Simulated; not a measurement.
# Y2SiSe: a trial structure relaxed, part 3 of 3

The task: take a trial cell of Y2SiSe to zero force and stress.

DFT PBE, scalar-relativistic, plane waves, PAW.

### Step 4. Relaxation on the finer mesh

The end of the coarse run is made exact in the group found at a tolerance of 0.06 Å and reduced to its primitive cell.

Input file input.yaml:

```yaml
crystal:
  lattice:
    - [4.341967175, 0.0, 0.0]
    - [-2.1709835875, 3.7602538759, 0.0]
    - [0.0, 0.0, 6.9513982843]
  atoms:
    - { symbol: "Y", position: [0.3333333333, 0.6666666667, 0.2533214669] }
    - { symbol: "Y", position: [0.3333333333, 0.6666666667, 0.7466785331] }
    - { symbol: Si, position: [0.6666666667, 0.3333333333, 0.5] }
    - { symbol: Se, position: [0.0, 0.0, 0.5] }
basis:
  ecutwfc: 420
kpoints:
  mp_grid: { grid: [12, 12, 8] }
hamiltonian:
  xc: pbe
scf:
  occupations: { method: gaussian, width: 0.1 }
output:
  forces: true
  stress: true
  eigenvalues: true
  write_density: true
  write_potential: true
  elf: true
  volumetric_format: npy
relax:
  adjacent_minimum: "off"
  f_tol: 0.01
  max_steps: 80
  cell: { stress_tol: 0.05 }
```

Launch:

```sh
dft run input.yaml --threads 1 --pin off --max-ram 2560MiB --backend cpu --events-out ev --progress --plain --runs-dir out
```

The log of the run:

```text
Warning: RAYON_NUM_THREADS=1 ignored (pool sized by the plan → 1); use --threads N
[... 10 set-up lines as earlier in the session ...]
Crystal: 4 atoms, lattice volume = 113.495 Å³
Basis set: ecut = 420 eV, 2237 PW (Γ), exchange–correlation on 60×60×96 points (8 copies of the dense FFT grid, shifted against one another)
Bands: 26, of which v1, the nominal top of the filled ones, is band 21 counted from 1 (20 counted from 0)
[... 1 set-up line as earlier in the session ...]
Space group: P-6m2 (ITA 187), of the structure as read, at distance tolerance 4.8e-5 Å
k-points: 95 of 1152 (time reversal used)
[... 10 set-up lines as earlier in the session ...]
SCF iter   1: F=—  HF=-13803.282203 eV  |F-HF|=—  |Δ(HF+E_count)|=         —  Δρ=3.58e-3  dr2=3.05e-2  ethr=1.77e-3  ⟨swp⟩=5.5  Hψ=10407  notcnv=0
preconditioner: auto → Kerker (q_TF=auto, 2.312 Å⁻¹)  [metal: Δε(μ)=0.015 eV  Ē_g=5.157 eV  σ=0.100 eV  W_gap=0.08  n_scr=22 (ndim 8)  ℏωp=13.0 eV  f_vac=0.000  D(μ)=2.53/eV (n_scr^D=22)]
SCF iter   2: F=—  HF=-13803.278798 eV  |F-HF|=—  |Δ(HF+E_count)|=   3.40e-3  Δρ=2.21e-3  dr2=1.18e-2  ethr=7.26e-5  ⟨swp⟩=1.1  Hψ=3243  notcnv=0
SCF iter   3: F=—  HF=-13803.277484 eV  |F-HF|=—  |Δ(HF+E_count)|=   1.31e-3  Δρ=4.60e-4  dr2=9.57e-4  ethr=2.82e-5  ⟨swp⟩=2.0  Hψ=2748  notcnv=0
SCF iter   4: F=—  HF=-13803.277335 eV  |F-HF|=—  |Δ(HF+E_count)|=   1.49e-4  Δρ=2.25e-4  dr2=1.21e-4  ethr=2.28e-6  ⟨swp⟩=2.0  Hψ=2667  notcnv=0
SCF iter   5: F=—  HF=-13803.277327 eV  |F-HF|=—  |Δ(HF+E_count)|=   8.12e-6  Δρ=7.43e-5  dr2=1.06e-5  ethr=2.88e-7  ⟨swp⟩=2.0  Hψ=4417  notcnv=0
SCF iter   6: F=—  HF=-13803.277298 eV  |F-HF|=—  |Δ(HF+E_count)|=   2.95e-5  Δρ=4.31e-5  dr2=3.43e-6  ethr=2.52e-8  ⟨swp⟩=2.0  Hψ=4358  notcnv=0
SCF iter   7: F=—  HF=-13803.277298 eV  |F-HF|=—  |Δ(HF+E_count)|=   3.60e-8  Δρ=9.94e-6  dr2=2.12e-7  ethr=8.15e-9  ⟨swp⟩=2.7  Hψ=4398  notcnv=0
SCF iter   8: F=-13803.277298 eV  HF=-13803.277298 eV  |F-HF|=8.95e-10  |Δ(HF+E_count)|=   2.97e-8  Δρ=2.16e-6  dr2=9.99e-9  ethr=2.38e-10  ⟨swp⟩=11.5  Hψ=15572  notcnv=0
SCF 1 converged in 8 iterations: F = -13803.277298 eV  dr2 = 9.99e-9
relax step   1: F+E_penalty+E_count = -13803.27729776 eV  Δ(F+E_penalty+E_count) = +0.000e0 eV  max|allowed force component| = 1.996e-1 eV/Å  Δτ_max = 0.0000 Å  P = -0.073 GPa  Ω = 113.495 Å³  (8 SCF iters, dr2 threshold 1.00e-7 eV, accepted)
Crystal: 4 atoms, lattice volume = 114.353 Å³
Basis set: ecut = 420 eV, 2249 PW (Γ), exchange–correlation on 60×60×96 points (8 copies of the dense FFT grid, shifted against one another)
[... 2 set-up lines as earlier in the session ...]
iter 1 solved again at ethr=4.08e-4 eV; its pass at ethr=3.10e-3 eV (dr2=1.71e-1 eV) is discarded
SCF iter   1: F=—  HF=-13803.306552 eV  |F-HF|=—  |Δ(HF+E_count)|=         —  Δρ=4.36e-3  dr2=1.70e-1  ethr=4.08e-4  ⟨swp⟩=1.0  Hψ=12553  notcnv=0
preconditioner: auto → Kerker (q_TF=auto, 2.309 Å⁻¹)  [metal: Δε(μ)=0.016 eV  Ē_g=5.267 eV  σ=0.100 eV  W_gap=0.09  n_scr=22 (ndim 8)  ℏωp=13.0 eV  f_vac=0.000  D(μ)=3.06/eV (n_scr^D=22)]
SCF iter   2: F=—  HF=-13803.289265 eV  |F-HF|=—  |Δ(HF+E_count)|=   1.73e-2  Δρ=2.51e-3  dr2=6.21e-2  ethr=4.05e-4  ⟨swp⟩=1.1  Hψ=2475  notcnv=0
SCF iter   3: F=—  HF=-13803.278523 eV  |F-HF|=—  |Δ(HF+E_count)|=   1.07e-2  Δρ=5.40e-4  dr2=2.16e-3  ethr=1.48e-4  ⟨swp⟩=2.0  Hψ=2747  notcnv=0
SCF iter   4: F=—  HF=-13803.278046 eV  |F-HF|=—  |Δ(HF+E_count)|=   4.77e-4  Δρ=3.18e-4  dr2=3.01e-4  ethr=5.14e-6  ⟨swp⟩=2.0  Hψ=4606  notcnv=0
SCF iter   5: F=—  HF=-13803.277956 eV  |F-HF|=—  |Δ(HF+E_count)|=   9.00e-5  Δρ=1.35e-4  dr2=4.47e-5  ethr=7.17e-7  ⟨swp⟩=2.0  Hψ=4466  notcnv=0
SCF iter   6: F=—  HF=-13803.277948 eV  |F-HF|=—  |Δ(HF+E_count)|=   7.49e-6  Δρ=3.35e-5  dr2=2.29e-6  ethr=1.06e-7  ⟨swp⟩=1.9  Hψ=2716  notcnv=0
SCF iter   7: F=-13803.277949 eV  HF=-13803.277949 eV  |F-HF|=4.12e-8  |Δ(HF+E_count)|=   2.81e-7  Δρ=7.67e-6  dr2=7.76e-8  ethr=9.52e-10  ⟨swp⟩=11.7  Hψ=18479  notcnv=0
SCF 2 converged in 7 iterations: F = -13803.277949 eV  dr2 = 7.76e-8
  Residual-converged pass: ⟨swp⟩=1.0  Hψ=2853  notcnv=0  max |occ|·‖R‖ = 7.0e-9 eV (tolerance 1.0e-8 eV)  dr2=7.76e-8  dr2_onsite=8.48e-10  max |Δocc| = 6.0e-11
relax step   2: F+E_penalty+E_count = -13803.27794858 eV  Δ(F+E_penalty+E_count) = -6.508e-4 eV  max|allowed force component| = 2.404e-1 eV/Å  Δτ_max = 0.0517 Å  P = +0.575 GPa  Ω = 114.353 Å³  energy of the carried Pulay correction = -4.285e-5 eV  (7 SCF iters, dr2 threshold 4.00e-7 eV, accepted)
Crystal: 4 atoms, lattice volume = 114.310 Å³
iter 1 solved again at ethr=8.12e-5 eV; its pass at ethr=3.10e-3 eV (dr2=3.41e-2 eV) is discarded
SCF iter   1: F=—  HF=-13803.290190 eV  |F-HF|=—  |Δ(HF+E_count)|=         —  Δρ=2.01e-3  dr2=3.43e-2  ethr=8.12e-5  ⟨swp⟩=1.0  Hψ=11222  notcnv=0
preconditioner: auto → Kerker (q_TF=auto, 2.309 Å⁻¹)  [metal: Δε(μ)=0.009 eV  Ē_g=5.127 eV  σ=0.100 eV  W_gap=0.05  n_scr=22 (ndim 8)  ℏωp=13.0 eV  f_vac=0.000  D(μ)=2.63/eV (n_scr^D=22)]
SCF iter   2: F=—  HF=-13803.286633 eV  |F-HF|=—  |Δ(HF+E_count)|=   3.56e-3  Δρ=1.20e-3  dr2=1.35e-2  ethr=8.12e-5  ⟨swp⟩=1.1  Hψ=2475  notcnv=0
SCF iter   3: F=—  HF=-13803.284255 eV  |F-HF|=—  |Δ(HF+E_count)|=   2.38e-3  Δρ=2.48e-4  dr2=2.98e-4  ethr=3.22e-5  ⟨swp⟩=2.0  Hψ=2788  notcnv=0
SCF iter   4: F=—  HF=-13803.284183 eV  |F-HF|=—  |Δ(HF+E_count)|=   7.22e-5  Δρ=1.32e-4  dr2=5.32e-5  ethr=7.10e-7  ⟨swp⟩=2.0  Hψ=4479  notcnv=0
SCF iter   5: F=—  HF=-13803.284163 eV  |F-HF|=—  |Δ(HF+E_count)|=   1.94e-5  Δρ=5.70e-5  dr2=9.64e-6  ethr=1.27e-7  ⟨swp⟩=2.0  Hψ=4474  notcnv=0
SCF iter   6: F=—  HF=-13803.284162 eV  |F-HF|=—  |Δ(HF+E_count)|=   1.54e-6  Δρ=1.51e-5  dr2=5.52e-7  ethr=2.29e-8  ⟨swp⟩=2.0  Hψ=2885  notcnv=0
SCF iter   7: F=-13803.284162 eV  HF=-13803.284162 eV  |F-HF|=1.12e-8  |Δ(HF+E_count)|=   1.85e-8  Δρ=4.55e-6  dr2=2.64e-8  ethr=9.52e-10  ⟨swp⟩=9.9  Hψ=16516  notcnv=0
SCF 3 converged in 7 iterations: F = -13803.284162 eV  dr2 = 2.64e-8
relax step   3: F+E_penalty+E_count = -13803.28416190 eV  Δ(F+E_penalty+E_count) = -6.213e-3 eV  max|allowed force component| = 7.511e-3 eV/Å  Δτ_max = 0.0255 Å  P = +0.058 GPa  Ω = 114.310 Å³  energy of the carried Pulay correction = -4.070e-5 eV  (7 SCF iters, dr2 threshold 4.00e-7 eV, accepted)
Crystal: 4 atoms, lattice volume = 114.395 Å³
iter 1 solved again at ethr=2.13e-8 eV; its pass at ethr=3.10e-3 eV (dr2=8.93e-6 eV) is discarded
SCF iter   1: F=—  HF=-13803.284203 eV  |F-HF|=—  |Δ(HF+E_count)|=         —  Δρ=6.72e-5  dr2=9.92e-6  ethr=2.13e-8  ⟨swp⟩=2.7  Hψ=13547  notcnv=0
preconditioner: auto → Kerker (q_TF=auto, 2.309 Å⁻¹)  [metal: Δε(μ)=0.015 eV  Ē_g=5.158 eV  σ=0.100 eV  W_gap=0.09  n_scr=22 (ndim 8)  ℏωp=13.0 eV  f_vac=0.000  D(μ)=2.74/eV (n_scr^D=22)]
SCF iter   2: F=—  HF=-13803.284190 eV  |F-HF|=—  |Δ(HF+E_count)|=   1.29e-5  Δρ=3.42e-5  dr2=2.58e-6  ethr=2.13e-8  ⟨swp⟩=2.0  Hψ=2874  notcnv=0
SCF iter   3: F=—  HF=-13803.284190 eV  |F-HF|=—  |Δ(HF+E_count)|=   7.30e-7  Δρ=9.73e-6  dr2=1.86e-7  ethr=6.14e-9  ⟨swp⟩=2.0  Hψ=4411  notcnv=0
SCF iter   4: F=—  HF=-13803.284190 eV  |F-HF|=—  |Δ(HF+E_count)|=   5.90e-8  Δρ=4.54e-6  dr2=3.63e-8  ethr=4.44e-10  ⟨swp⟩=2.0  Hψ=4455  notcnv=0
SCF iter   5: F=-13803.284190 eV  HF=-13803.284190 eV  |F-HF|=3.86e-10  |Δ(HF+E_count)|=   2.74e-9  Δρ=1.04e-6  dr2=2.14e-9  ethr=3.58e-11  ⟨swp⟩=7.4  Hψ=13164  notcnv=0
SCF 4 converged in 5 iterations: F = -13803.284190 eV  dr2 = 2.14e-9
relax step   4: F+E_penalty+E_count = -13803.28418970 eV  Δ(F+E_penalty+E_count) = -2.780e-5 eV  max|allowed force component| = 2.086e-4 eV/Å  Δτ_max = 0.0003 Å  P = +0.013 GPa  Ω = 114.395 Å³  energy of the carried Pulay correction = -4.492e-5 eV  (5 SCF iters, dr2 threshold 1.50e-8 eV, accepted)
[... 1 set-up line as earlier in the session ...]
iter 1 solved again at ethr=4.44e-7 eV; its pass at ethr=3.10e-3 eV (dr2=1.86e-4 eV) is discarded
SCF iter   1: F=—  HF=-13803.283912 eV  |F-HF|=—  |Δ(HF+E_count)|=         —  Δρ=1.87e-4  dr2=8.48e-7  ethr=4.44e-7  ⟨swp⟩=3.2  Hψ=16675  notcnv=0
preconditioner: auto → Kerker (q_TF=auto, 2.309 Å⁻¹)  [metal: Δε(μ)=0.015 eV  Ē_g=5.157 eV  σ=0.100 eV  W_gap=0.09  n_scr=22 (ndim 8)  ℏωp=13.0 eV  f_vac=0.000  D(μ)=2.74/eV (n_scr^D=22)]
SCF iter   2: F=—  HF=-13803.284151 eV  |F-HF|=—  |Δ(HF+E_count)|=   2.39e-4  Δρ=9.44e-5  dr2=2.13e-7  ethr=2.02e-9  ⟨swp⟩=2.0  Hψ=3989  notcnv=0
SCF iter   3: F=—  HF=-13803.284237 eV  |F-HF|=—  |Δ(HF+E_count)|=   8.59e-5  Δρ=1.38e-6  dr2=9.77e-10  ethr=5.07e-10  ⟨swp⟩=1.9  Hψ=2619  notcnv=0
SCF iter   4: F=—  HF=-13803.284237 eV  |F-HF|=—  |Δ(HF+E_count)|=   1.55e-8  Δρ=2.69e-7  dr2=2.16e-10  ethr=1.00e-12  ⟨swp⟩=8.4  Hψ=13483  notcnv=0
SCF iter   5: F=—  HF=-13803.284237 eV  |F-HF|=—  |Δ(HF+E_count)|=  9.82e-11  Δρ=1.07e-7  dr2=5.23e-11  ethr=1.00e-12  ⟨swp⟩=2.0  Hψ=4478  notcnv=0
SCF iter   6: F=-13803.284237 eV  HF=-13803.284237 eV  |F-HF|=5.46e-12  |Δ(HF+E_count)|=  1.82e-12  Δρ=5.06e-8  dr2=6.05e-12  ethr=1.00e-12  ⟨swp⟩=5.8  Hψ=10117  notcnv=0
SCF 5 converged in 6 iterations: F = -13803.284237 eV  dr2 = 6.05e-12
relax step   5: F+E_penalty+E_count = -13803.28423695 eV  Δ(F+E_penalty+E_count) = -4.725e-5 eV  max|allowed force component| = 2.056e-4 eV/Å  Δτ_max = 0.0000 Å  P = +0.013 GPa  Ω = 114.395 Å³  stress off target by 1.78e-2 GPa  SCF on the basis re-selected at this cell (its energy is not comparable with the rows above)  (6 SCF iters)
basis re-selected at this cell: Δ(F+E_penalty+E_count) = -4.725e-5 eV, ΔP = +0.000 GPa vs the last step (what re-selecting the basis moved, of the pressure what is left beyond the Pulay correction that the steps carried, after the strain that the cell walked since its last selection, with what the two solves' SCF thresholds leave and, on support functions, any second-order correction that the steps lacked; it is no measure of the basis error at this ecutwfc). This SCF's stress stands 1.78e-2 GPa from its target on what of the cell is left free (relax.cell.stress_tol is 5.00e-2 GPa) and its largest allowed force component is 2.06e-4 eV/Å (relax.f_tol is 1.00e-2 eV/Å): within both
SCF converged after 6 iterations
Free energy (F): -13803.284237 eV
Harris-Foulkes:  -13803.284237 eV  (|F-HF|=5.46e-12)
Internal energy: -13803.270549 eV  (E = F + TS)
E sigma→0 (E₀):  -13803.277393 eV
Entropy (-TS):   -0.013688 eV (-3.422 meV/atom)
Fermi energy:    8.500801 eV
--- Per-component energies (eV) ---
  E_band       = -662.760094
  E_kinetic    = 769.997160
  E_local      = -5003.563941  (includes V_loc(G=0)·N_el)
  E_nonlocal   = -468.384340
  E_hartree    = 2237.467563
  E_xc         = -507.024398
  E_vxc        = -544.455658  (∫ρ·V_xc dr)
  E_paw        = -8075.358044  (= ΣΔE_a)
  E_vpaw       = 108.712056  (= ΣTr[D̂ρ^β])
  E_aug_tail   = -0.000595  (compensation charges beyond the density's cutoff)
  E_ewald      = -2756.403954
  E_smearing   = -0.013688  (= −TS)
  E_closure    = 0.000000  (closes the sum)
  Σ components = -13803.284237   (vs F -13803.284237, Δ=0.00e0)
--- Forces (eV/Å), atoms counted from 1 ---
  atom   1  Y     -0.00000000    -0.00000000    -0.00020558
  atom   2  Y     -0.00000000    -0.00000000     0.00020558
  atom   3  Si     0.00000000     0.00000000    -0.00000000
  atom   4  Se     0.00000000    -0.00000000     0.00000000
  max |Σ_I F_I| component: 1.19e-16 eV/Å
--- Stress (GPa, compression-positive) ---
        0.017828       0.000000      -0.000000
        0.000000       0.017828      -0.000000
       -0.000000      -0.000000       0.004758
  P = ⅓ Tr σ = 0.0135 GPa (0.135 kbar)
--- Band table (eV; the first three rows and the last of 95) ---
  k-point 0: bands = ["-40.5747", "-40.5747", "-40.5020", "-40.5020", "-40.4744", "-34.6242", "-34.5883", "-14.8431", "-14.6282", "-14.6282", "-14.5748", "-14.5748", "-14.3749", "-6.6425", "2.9050", "3.1132", "3.1508", "3.1508", "6.8444", "6.9902", "6.9902", "7.9376", "9.3592", "9.5162", "9.5162", "11.3357"]
  k-point 1: bands = ["-40.5747", "-40.5747", "-40.5020", "-40.5020", "-40.4744", "-34.6231", "-34.5895", "-14.8283", "-14.6266", "-14.6266", "-14.5764", "-14.5764", "-14.3913", "-6.6410", "2.8746", "3.1277", "3.1516", "3.1516", "6.9318", "7.0053", "7.0053", "7.9830", "9.3644", "9.4826", "9.4826", "11.3668"]
  k-point 2: bands = ["-40.5747", "-40.5747", "-40.5020", "-40.5020", "-40.4744", "-34.6198", "-34.5928", "-14.7871", "-14.6223", "-14.6223", "-14.5808", "-14.5808", "-14.4362", "-6.6373", "2.8127", "3.1524", "3.1538", "3.1538", "7.0432", "7.0432", "7.1632", "8.0872", "9.3954", "9.4077", "9.4077", "11.1740"]
  k-point 94: bands = ["-40.5747", "-40.5746", "-40.5021", "-40.5020", "-40.4743", "-34.6088", "-34.5962", "-14.6857", "-14.6700", "-14.6567", "-14.6375", "-14.6339", "-14.5209", "-6.0662", "-0.6670", "1.8629", "4.1393", "6.5146", "7.2114", "8.1261", "8.9835", "9.1494", "9.1855", "9.7499", "10.3913", "11.1770"]
--- Relaxed structure (4 steps of the walk, 4 accepted, 1 SCFs on fresh bases) ---
  F+E_penalty+E_count = -13803.28423695 eV   max|allowed force component| = 2.056e-4 eV/Å   (the final SCF, on the basis selected at the relaxed cell)
  cell:  # Å, volume = 114.3952 Å³
    - [4.366699926194178, -5.06636506472512e-33, -1.8030781913263826e-19]
    - [-2.183349963097089, 3.7816730667877905, 9.015390956631794e-20]
    - [-2.88669032734574e-19, -2.2121302081423386e-33, 6.927402265855203]
  atoms:
    - { symbol: Y, position: [0.3333333333333333, 0.6666666666666667, 0.2570375787949003] }
    - { symbol: Y, position: [0.3333333333333333, 0.6666666666666667, 0.7429624212050998] }
    - { symbol: Si, position: [0.6666666666666667, 0.3333333333333334, 0.5000000000000001] }
    - { symbol: Se, position: [-9.251858538489117e-17, 1.7347234758152487e-17, 0.5000000000000001] }
```

It took 2.6 min on 1 thread of Intel Xeon Platinum 8375C at 2.90GHz (Ice Lake), shared host; peak memory 0.57 GiB.

Step by step:

```csv
step,E - E(step 1) (eV/cell),largest force component (eV/Å),pressure (GPa),volume (Å³)
1,0.0000,0.1996,-0.07,113.49
2,-0.0007,0.2404,0.58,114.35
3,-0.0069,0.0075,0.06,114.31
4,-0.0069,0.0002,0.01,114.40
5,-0.0069,0.0002,0.01,114.40
```

Step 1 is the start. Step 5 repeats the geometry before it on a plane-wave basis chosen anew for that cell, so its energy need not be comparable with the rows above.

|  | before | after | change |
| --- | --- | --- | --- |
| a (Å) | 4.342 | 4.367 | +0.6 % |
| b (Å) | 4.342 | 4.367 | +0.6 % |
| c (Å) | 6.951 | 6.927 | -0.3 % |
| volume (Å³/atom) | 28.37 | 28.60 | +0.8 % |
| shortest distance (Å) | 2.507 | 2.521 | +0.6 % |
| space group (0.01 Å) | P-6m2 | P-6m2 | same |

The run keeps the 12 symmetry operations of the start, so it could not have lowered the symmetry.

Density in a lattice plane of the grid's cell (edges 4.37 and 4.37 Å, at 0.500 of the third edge), which holds Si and Se.

Values in e/Å³, 12 rows by 12 columns:
```
13.77  2.91  0.65  0.29  0.19  0.18  0.18  0.19  0.29  0.63  2.68 12.36
 1.66  0.65  0.32  0.19  0.16  0.15  0.16  0.19  0.31  0.61  1.42  2.67
 0.48  0.29  0.19  0.15  0.15  0.15  0.15  0.19  0.29  0.46  0.63  0.64
 0.27  0.19  0.16  0.15  0.15  0.15  0.16  0.20  0.27  0.36  0.40  0.36
 0.25  0.18  0.15  0.15  0.15  0.15  0.18  0.25  0.33  0.38  0.38  0.33
 0.26  0.18  0.16  0.15  0.16  0.18  0.25  0.36  0.39  0.36  0.39  0.36
 0.25  0.19  0.19  0.19  0.20  0.25  0.36  0.36  0.20  0.20  0.36  0.36
 0.27  0.29  0.31  0.29  0.27  0.33  0.39  0.20  0.07  0.20  0.38  0.33
 0.48  0.63  0.61  0.46  0.36  0.38  0.36  0.20  0.20  0.34  0.38  0.37
 1.66  2.68  1.42  0.63  0.40  0.38  0.39  0.36  0.38  0.38  0.41  0.67
13.77 12.36  2.67  0.64  0.36  0.33  0.36  0.36  0.33  0.37  0.67  2.90
41.41 13.77  1.66  0.48  0.27  0.25  0.26  0.25  0.27  0.48  1.66 13.77
```
Columns run along the first of these edges and rows up along the second, over one cell in 12 and 12 even steps from the bottom left corner. Atoms in the plane (fractional): Si at (0.67, 0.33), Se at (1.00, 0.00).

ELF in the same plane.

Ten even steps from '0' (0.13) to '9' (0.74):
```
147998654566655457899631
589997544445444468999754
999976433333333578999888
998754322222223568899999
776533221112223567788888
554332211112233455666666
544332111122344555556555
655432111223456666666666
765432222245678887777888
865332223356899875557899
764333333468998643346899
654444444578985433346898
555666555578753465346876
567887655577633554357765
789998765677533333566656
999999866677654456666678
988999866677777777666789
545789865678999876567897
113689865578998765679974
014799765567876556799741
```
Columns run along the first of these edges and rows up along the second, over one cell in 24 and 20 even steps from the bottom left corner. Atoms in the plane (fractional): Si at (0.67, 0.33), Se at (1.00, 0.00).

Both are smooth fields of the valence electrons: close to the nuclei they are not physical.

Outside the cores ELF peaks at 0.90 beside Si, off the lines to its neighbours, 1.1 Å from Si; 0.83 beside Se, off the lines to its neighbours, 0.9 Å from Se; 0.64 between the atoms, 3.1 Å from Y.

### Step 5. Changing settings: ecutwfc 22.0 Ry, occupations.method tetrahedron, width left out

Input file input.yaml:

```yaml
crystal:
  lattice:
    - [4.3666999262, 0.0, 0.0]
    - [-2.1833499631, 3.7816730668, 0.0]
    - [0.0, 0.0, 6.9274022659]
  atoms:
    - { symbol: "Y", position: [0.3333333333, 0.6666666667, 0.2570375788] }
    - { symbol: "Y", position: [0.3333333333, 0.6666666667, 0.7429624212] }
    - { symbol: Si, position: [0.6666666667, 0.3333333333, 0.5] }
    - { symbol: Se, position: [0.0, 0.0, 0.5] }
basis:
  ecutwfc: "22.0 Ry"
kpoints:
  mp_grid: { grid: [12, 12, 8] }
hamiltonian:
  xc: pbe
scf:
  occupations: { method: tetrahedron }
output:
  forces: true
  eigenvalues: true
  stress: true
```

Launch:

```sh
dft run input.yaml --threads 1 --pin off --max-ram 2560MiB --backend cpu --events-out ev --progress --plain --runs-dir out
```

The log of the run, shortened:

```text
Warning: output.forces, output.stress, relax.cell or npt_langevin: where a Kohn–Sham band that disperses or a degenerate level is filled in part under the method tetrahedron, the forces or the stress that this run publishes need not agree with its energy (scf.occupations.method in the [...]
Warning: basis.ecutwfc = 299.325248705868 eV is below the records' recommended 420 eV, and the density's cutoff is lower with it unless basis.ecutrho_ratio is high enough to keep the records' density cutoff: compare with a run at a higher cutoff
Warning: RAYON_NUM_THREADS=1 ignored (pool sized by the plan → 1); use --threads N
[...]
[... 1 set-up line as earlier in the session ...]
[...]
Free energy (F): -13803.211494 eV
[...]
E sigma→0 (E₀):  -13803.211494 eV
Entropy (-TS):   -0.000023 eV (-0.006 meV/atom)
Fermi energy:    8.503956 eV
[...]
--- Forces (eV/Å), atoms counted from 1 ---
  atom   1  Y      0.00000000     0.00000000    -0.04407598
  atom   2  Y      0.00000000     0.00000000     0.04407598
  atom   3  Si     0.00000000     0.00000000     0.00000000
  atom   4  Se     0.00000000    -0.00000000    -0.00000000
[...]
--- Stress (GPa, compression-positive) ---
        0.085750      -0.000000      -0.000000
        0.000000       0.085750      -0.000000
       -0.000000      -0.000000      -0.062860
  P = ⅓ Tr σ = 0.0362 GPa (0.362 kbar)
--- Band table (eV; the first three rows and the last of 95) ---
[... band rows left out ...]
[...]
```

It took 15 s on 1 thread of Intel Xeon Platinum 8375C at 2.90GHz (Ice Lake), shared host; peak memory 0.43 GiB.

```
    run     ending         energy change  pressure (GPa)  gap (eV)  force (eV/Å)  cycles     time
 step 4  converged                     0             0.0      0.00          0.00       -  2.6 min
variant  converged  +16.5 meV/atom (σ→0)             0.0      0.00          0.04       8     15 s
```

Changing the cutoff and smearing moves the energy by +16.5 meV/atom (σ→0 values), and the largest force goes from 0.00 to 0.04 eV/Å. More than one kind of setting changed, and this run alone doesn't tell their shares apart. The log warns that the cutoff is under what these potentials recommend, so the shift holds truncation error. The variant is not converged in its settings.

### Step 6. Outcome

This closing draws on all 3 parts. Changes of volume or cell count from the first structure of part 1.

```
                              quantity                                                                       value
symmetry at the end (tolerance 0.05 Å)                                                 space group P-6m2 (No. 187)
                     conventional cell  a = 4.367 Å, b = 4.367 Å, c = 6.927 Å, α = 90.00°, β = 90.00°, γ = 120.00°
                                volume                                                               28.60 Å³/atom
              energy over the elements                                                               -0.26 eV/atom
                       gap on the mesh                                                                none (metal)
```

What this shows: The space group P-6m2 (No. 187) is kept, and the volume per atom grows by 25.4 % from the first guess. A negative formation energy is needed for stability but isn't enough; other structures and compounds were not set against it here. No finished test with a distortion of lower symmetry is shown, so the end may be a saddle point. 
